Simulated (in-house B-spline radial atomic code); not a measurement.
**Cm: a fraction of an electron moved 5d → 7p**

How does the M06-2X energy of Cm change when part of an electron is moved 5d → 7p?

Program: in-house B-spline radial atomic code version 1. Level of theory: scalar-relativistic (spin-free one-electron X2C) M06-2X, spin-polarised, spherical fractional occupations, Fermi nucleus, basis-set limit. These are calculated values, not measurements, unless marked.

**1. Starting point**

* element: curium (Z = 96)
* charge: 0
* electrons: 96
* configuration: [Rn] 5f7 6d1 7s2
* Hamiltonian: scalar-relativistic (X2C)
* nucleus: Fermi, rms radius 5.815 fm

The outer shells:

[Rn] 5f7 6d1 7s2
```
[Rn] core
5f [↑ ][↑ ][↑ ][↑ ][↑ ][↑ ][↑ ]
6d [↑ ][  ][  ][  ][  ]
7s [↑↓]
```

Where spins are not typed, each open shell is filled with up spins first.

**2. The start, at fraction 0**

The run's settings:

```ini
Z = 96
electrons = 96.0
configuration = [Rn] 5f7 6d1 7s2
hamiltonian = x2c
method = m062x
spin_polarised = True
nucleus = fermi
rms_radius = 5.815319278795736
mass_number = 247
atomic_mass = 247.070352678
speed_of_light = 137.035999084
```

Results of the run (chosen fields of its result record, rounded):

```text
status: converged
warnings: ["states collapsed into the nucleus by a negative tau potential were left out of the aufbau"]
scf [iteration, energy, orbital gradient]:
  - [1, -31239.4014883, 0.328]
  - [2, -31239.439008, 0.00586]
  - [3, -31239.4398024, 0.00192]
  - [4, -31239.4398706, 0.0011]
  - [5, -31239.4399016, 0.000433]
  - [6, -31239.4399052, 0.000424]
  - [7, -31239.4399066, 0.00049]
  - [8, -31239.4399057, 0.000436]
  - [9, -31239.4399012, 0.000649]
  - [10, -31239.4399067, 0.000537]
  - [11, -31239.4399088, 0.000488]
  - [12, -31239.4398827, 0.00218]
  - [13, -31239.4399073, 0.000696]
  - [14, -31239.4399069, 0.000648]
  - [15, -31239.4398992, 0.000523]
  - [16, -31239.439896, 0.000755]
  - [17, -31239.4395449, 0.00318]
  - [18, -31239.4399043, 0.00103]
  - [19, -31239.4398955, 0.00141]
  - [20, -31239.4398967, 0.00126]
  - [21, -31239.4399054, 0.000846]
  - [22, -31239.439892, 0.00161]
  - [23, -31239.4399098, 0.000146]
  - [24, -31239.4399098, 0.000107]
  - [25, -31239.4399098, 0.000207]
  - [26, -31239.4399099, 0.000105]
  - [27, -31239.4399098, 0.000113]
  - [28, -31239.4399099, 7.95e-05]
  - [29, -31239.4399099, 7.29e-05]
  - [30, -31239.4399099, 6.25e-05]
  - [31, -31239.4399099, 2.88e-05]
  - [32, -31239.4399099, 4.99e-06]
  - [33, -31239.4399099, 6.28e-06]
  - [34, -31239.4399099, 8.77e-07]
energy [hartree]: {"total": -31239.4399099, "kinetic": 39196.3241198, "nuclear": -81524.5120314, "coulomb": 11618.5591346, "exact_exchange": -279.608903633, "xc": -250.202229267}
orbitals [hartree, bohr; first row names the columns]:
  - ["name", "occ", "eps", "<r>", "<r^2>", "<1/r>", "r_max"]
  - ["1s up", 1.0, -4725.8307, 0.011834, 0.0002042, 155.39, 0.0064051]
  - ["1s down", 1.0, -4725.8308, 0.011834, 0.0002042, 155.39, 0.0064051]
  - ["2s up", 1.0, -900.76692, 0.05265, 0.0033608, 37.412, 0.044955]
  - ["2s down", 1.0, -900.76501, 0.052649, 0.0033608, 37.413, 0.044955]
  - ["2p up", 3.0, -744.53848, 0.049729, 0.0030522, 26.265, 0.038119]
  - ["2p down", 3.0, -744.53662, 0.049728, 0.0030522, 26.265, 0.038119]
  - ["3s up", 1.0, -232.07896, 0.13805, 0.02198, 13.081, 0.12846]
  - ["3s down", 1.0, -232.04808, 0.13804, 0.021978, 13.082, 0.12846]
  - ["3p up", 3.0, -188.83063, 0.14258, 0.02372, 10.19, 0.1314]
  - ["3p down", 3.0, -188.79375, 0.14258, 0.023718, 10.19, 0.1314]
  - ["3d up", 5.0, -150.50714, 0.1311, 0.020099, 9.1367, 0.10793]
  - ["3d down", 5.0, -150.46359, 0.13109, 0.020094, 9.1377, 0.10792]
  - ["4s up", 1.0, -61.422903, 0.29912, 0.1012, 5.4863, 0.28564]
  - ["4s down", 1.0, -61.395202, 0.29913, 0.1012, 5.486, 0.28567]
  - ["4p up", 3.0, -47.156054, 0.3223, 0.11815, 4.4819, 0.30554]
  - ["4p down", 3.0, -47.12877, 0.32228, 0.11813, 4.4819, 0.30555]
  - ["4d up", 5.0, -32.681685, 0.33512, 0.12927, 3.9709, 0.30948]
  - ["4d down", 5.0, -32.651759, 0.33502, 0.12917, 3.9714, 0.3095]
  - ["5s up", 1.0, -14.392395, 0.61387, 0.42179, 2.4331, 0.58626]
  - ["5s down", 1.0, -14.295618, 0.61299, 0.42068, 2.4392, 0.58534]
  - ["5p up", 3.0, -9.7558946, 0.69059, 0.53611, 2.0074, 0.64995]
  - ["5p down", 3.0, -9.6170386, 0.68906, 0.53376, 2.0137, 0.64852]
  - ["4f up", 7.0, -18.034221, 0.3274, 0.12487, 3.6137, 0.26593]
  - ["4f down", 7.0, -17.975491, 0.32756, 0.12496, 3.6116, 0.26618]
  - ["5d up", 5.0, -4.860185, 0.8105, 0.74705, 1.6452, 0.73373]
  - ["5d down", 5.0, -4.6238856, 0.80658, 0.73961, 1.6543, 0.73153]
  - ["6s up", 1.0, -2.393966, 1.3468, 2.0249, 1.0091, 1.2343]
  - ["6s down", 1.0, -2.2494147, 1.3537, 2.0477, 1.0044, 1.2376]
  - ["6p up", 3.0, -1.1953422, 1.6424, 3.0338, 0.79557, 1.4701]
  - ["6p down", 3.0, -1.0586171, 1.676, 3.1639, 0.77726, 1.487]
  - ["5f up", 7.0, -0.474551, 1.2073, 1.7719, 1.0981, 0.92184]
  - ["6d up", 1.0, -0.046340721, 3.35, 14.267, 0.40499, 2.252]
  - ["7s up", 1.0, -0.20517402, 3.905, 17.255, 0.3197, 3.2999]
  - ["7s down", 1.0, -0.18958186, 4.0712, 18.874, 0.30612, 3.3823]
sum_r [bohr^k]: {"-1": 898.9004, "1": 59.22113, "2": 101.3144}
```

It took 1.3 s on 1 thread, shared host.

Meta-GGA runs start from a PBE run whose iterations are not counted.

**3. 0.125 electron moved 5d → 7p**

The settings differ from step 2 so:

```diff
@@ -2,3 +2,3 @@
 electrons = 96.0
-configuration = [Rn] 5f7 6d1 7s2
+configuration = [Xe] 4f14 5d9.875 5f7 6s2 6p6 6d1 7s2 7p0.125
 hamiltonian = x2c
```

From the record:

```text
status: converged
warnings: ["states collapsed into the nucleus by a negative tau potential were left out of the aufbau"]
scf [iteration, energy, orbital gradient]:
  - [1, -31238.8241943, 0.328]
  - [2, -31238.8610589, 0.00553]
  - [3, -31238.8622754, 0.00185]
  - [4, -31238.8623476, 0.00117]
  - [5, -31238.8623828, 0.000433]
  - [6, -31238.8623874, 0.000426]
  - [7, -31238.862389, 0.000513]
  - [8, -31238.8623871, 0.000401]
  - [9, -31238.862382, 0.000778]
  - [10, -31238.8623889, 0.000511]
  - [11, -31238.8623904, 0.000546]
  - [12, -31238.8623904, 0.000554]
  - [13, -31238.8623916, 0.000232]
  - [14, -31238.8623909, 0.00042]
  - [15, -31238.8623767, 0.00143]
  - [16, -31238.8623812, 0.000886]
  - [17, -31238.8623471, 0.00228]
  - [18, -31238.8331799, 0.0296]
  - [19, -31238.862357, 0.00146]
  - [20, -31238.8623849, 0.00127]
  - [21, -31238.8623918, 0.00012]
  - [22, -31238.8623919, 4.75e-05]
  - [23, -31238.8623917, 0.000266]
  - [24, -31238.8623919, 0.000156]
  - [25, -31238.8623919, 8.78e-05]
  - [26, -31238.8623919, 6.19e-05]
  - [27, -31238.8623918, 0.000177]
  - [28, -31238.8623917, 0.000144]
  - [29, -31238.8623918, 0.000113]
  - [30, -31238.8623918, 0.000131]
  - [31, -31238.8623919, 9.45e-05]
  - [32, -31238.8623919, 8.38e-05]
  - [33, -31238.8623919, 3.68e-05]
  - [34, -31238.8623919, 4.65e-05]
  - [35, -31238.8623919, 8.73e-06]
  - [36, -31238.8623919, 1.17e-06]
  - [37, -31238.8623919, 2.85e-06]
  - [38, -31238.8623919, 7.66e-07]
energy [hartree]: {"total": -31238.8623919, "kinetic": 39195.8134251, "nuclear": -81518.7633741, "coulomb": 11613.7868065, "exact_exchange": -279.530399747, "xc": -250.168849636}
orbitals [hartree, bohr; first row names the columns]:
  - ["name", "occ", "eps", "<r>"]
  - ["1s up", 1.0, -4725.8917, 0.011834]
  - ["1s down", 1.0, -4725.8918, 0.011834]
  - ["2s up", 1.0, -900.82898, 0.05265]
  - ["2s down", 1.0, -900.82587, 0.052649]
  - ["2p up", 3.0, -744.60062, 0.049729]
  - ["2p down", 3.0, -744.5973, 0.049728]
  - ["3s up", 1.0, -232.13691, 0.13805]
  - ["3s down", 1.0, -232.10457, 0.13804]
  - ["3p up", 3.0, -188.8886, 0.14258]
  - ["3p down", 3.0, -188.85015, 0.14258]
  - ["3d up", 5.0, -150.56584, 0.1311]
  - ["3d down", 5.0, -150.52024, 0.13109]
  - ["4s up", 1.0, -61.479671, 0.29912]
  - ["4s down", 1.0, -61.449486, 0.29912]
  - ["4p up", 3.0, -47.212629, 0.32229]
  - ["4p down", 3.0, -47.182698, 0.32227]
  - ["4d up", 5.0, -32.738204, 0.33511]
  - ["4d down", 5.0, -32.704907, 0.33502]
  - ["5s up", 1.0, -14.44585, 0.61374]
  - ["5s down", 1.0, -14.342651, 0.61284]
  - ["5p up", 3.0, -9.8077331, 0.69032]
  - ["5p down", 3.0, -9.6593824, 0.68877]
  - ["4f up", 7.0, -18.090634, 0.32739]
  - ["4f down", 7.0, -18.029129, 0.32753]
  - ["5d up", 5.0, -4.9090707, 0.8097]
  - ["5d down", 4.875, -4.6523788, 0.80607]
  - ["5f up", 7.0, -0.51292137, 1.1967]
  - ["6s up", 1.0, -2.426909, 1.3438]
  - ["6s down", 1.0, -2.2777438, 1.3514]
  - ["6p up", 3.0, -1.2220826, 1.636]
  - ["6p down", 3.0, -1.0824312, 1.6704]
  - ["6d up", 1.0, -0.058629038, 3.1847]
  - ["7s up", 1.0, -0.21493664, 3.8633]
  - ["7s down", 1.0, -0.19688105, 4.0242]
  - ["7p up", 0.125, -0.020032637, 6.7092]
sum_r [bohr^k]: {"-1": 898.8407, "1": 59.58123, "2": 105.319}
energy_minus_base [hartree]: 0.577517971
```

Wall time 3.2 s (1 thread, shared host).

energy_minus_base is the energy less that of the reference run.

**4. 0.25 electron moved 5d → 7p**

The settings differ from step 3 so:

```diff
@@ -2,3 +2,3 @@
 electrons = 96.0
-configuration = [Xe] 4f14 5d9.875 5f7 6s2 6p6 6d1 7s2 7p0.125
+configuration = [Xe] 4f14 5d9.75 5f7 6s2 6p6 6d1 7s2 7p0.25
 hamiltonian = x2c
```

From the record:

```text
status: converged
warnings: ["restarted with heavier damping", "restarted with heavier damping", "states collapsed into the nucleus by a negative tau potential were left out of the aufbau"]
scf [iteration, energy, orbital gradient]:
  - [1, -31238.2439032, 0.328]
  - [2, -31238.2805347, 0.00526]
  - [3, -31238.2814174, 0.00375]
  - [4, -31238.2816958, 0.00275]
  - [5, -31238.2818033, 0.00206]
  - [6, -31238.2818544, 0.00166]
  - [7, -31238.2818826, 0.00143]
  - [8, -31238.2819, 0.00123]
  - [9, -31238.2819116, 0.00107]
  - [10, -31238.2819196, 0.000923]
  - [11, -31238.2819253, 0.0008]
  - [12, -31238.2819295, 0.000694]
  - [13, -31238.2819327, 0.000603]
  - [14, -31238.281935, 0.000525]
  - [15, -31238.2819369, 0.000457]
  - [16, -31238.2819383, 0.00047]
  - [17, -31238.2819425, 0.000561]
  - [18, -31238.2819433, 0.000574]
  - [19, -31238.2819432, 0.000579]
  - [20, -31238.2819443, 0.000271]
  - [21, -31238.2819435, 0.000468]
  - [22, -31238.2819436, 0.000471]
  - [23, -31238.2819441, 0.000459]
  - [24, -31238.2819448, 0.000445]
  - [25, -31238.2819451, 0.000404]
  - [26, -31238.2818002, 0.00191]
  - [27, -31238.2819439, 0.000855]
  - [28, -31238.2819424, 0.00188]
  - [29, -31238.2819416, 0.00147]
  - [30, -31238.2819448, 0.000145]
  - [31, -31238.2819449, 0.000197]
  - [32, -31238.2819448, 0.000269]
  - [33, -31238.2819447, 0.000191]
  - [34, -31238.2819448, 0.000261]
  - [35, -31238.2819448, 0.000311]
  - [36, -31238.2819445, 0.000288]
  - [37, -31238.2819446, 0.000243]
  - [38, -31238.2819448, 0.00019]
  - [39, -31238.2819448, 0.000184]
  - [40, -31238.2819448, 0.000182]
  - [41, -31238.2819448, 0.000112]
  - [42, -31238.2819448, 4.91e-05]
  - [43, -31238.2819449, 2.9e-05]
  - [44, -31238.2819449, 2.4e-05]
  - [45, -31238.2819449, 7.1e-06]
  - [46, -31238.2819449, 6.68e-07]
energy [hartree]: {"total": -31238.2819448, "kinetic": 39195.3017243, "nuclear": -81512.9600455, "coulomb": 11608.964682, "exact_exchange": -279.453573814, "xc": -250.134731835}
orbitals [hartree, bohr; first row names the columns]:
  - ["name", "occ", "eps", "<r>"]
  - ["1s up", 1.0, -4725.9534, 0.011834]
  - ["1s down", 1.0, -4725.9534, 0.011834]
  - ["2s up", 1.0, -900.89167, 0.052649]
  - ["2s down", 1.0, -900.88736, 0.052649]
  - ["2p up", 3.0, -744.66339, 0.049729]
  - ["2p down", 3.0, -744.6586, 0.049728]
  - ["3s up", 1.0, -232.1955, 0.13805]
  - ["3s down", 1.0, -232.1617, 0.13804]
  - ["3p up", 3.0, -188.9472, 0.14258]
  - ["3p down", 3.0, -188.9072, 0.14258]
  - ["3d up", 5.0, -150.62518, 0.1311]
  - ["3d down", 5.0, -150.57753, 0.13109]
  - ["4s up", 1.0, -61.537067, 0.29911]
  - ["4s down", 1.0, -61.504393, 0.29912]
  - ["4p up", 3.0, -47.269833, 0.32229]
  - ["4p down", 3.0, -47.237242, 0.32227]
  - ["4d up", 5.0, -32.795344, 0.33511]
  - ["4d down", 5.0, -32.758665, 0.33501]
  - ["5s up", 1.0, -14.499903, 0.61362]
  - ["5s down", 1.0, -14.390397, 0.61269]
  - ["5p up", 3.0, -9.8601524, 0.69005]
  - ["5p down", 3.0, -9.7024143, 0.68848]
  - ["4f up", 7.0, -18.147667, 0.32737]
  - ["4f down", 7.0, -18.083377, 0.3275]
  - ["5d up", 5.0, -4.9584998, 0.8089]
  - ["5d down", 4.75, -4.6814621, 0.80555]
  - ["5f up", 7.0, -0.55184213, 1.1865]
  - ["6s up", 1.0, -2.4602397, 1.3408]
  - ["6s down", 1.0, -2.3064414, 1.3491]
  - ["6p up", 3.0, -1.2489695, 1.6295]
  - ["6p down", 3.0, -1.1065926, 1.6648]
  - ["6d up", 1.0, -0.071115508, 3.0831]
  - ["7s up", 1.0, -0.22486311, 3.827]
  - ["7s down", 1.0, -0.20380192, 3.977]
  - ["7p up", 0.25, -0.02683091, 6.1193]
sum_r [bohr^k]: {"-1": 898.7805, "1": 59.86445, "2": 107.3841}
energy_minus_base [hartree]: 1.15796507
```

Wall time 8.9 s (1 thread, shared host).

[end of part 1 of 3]
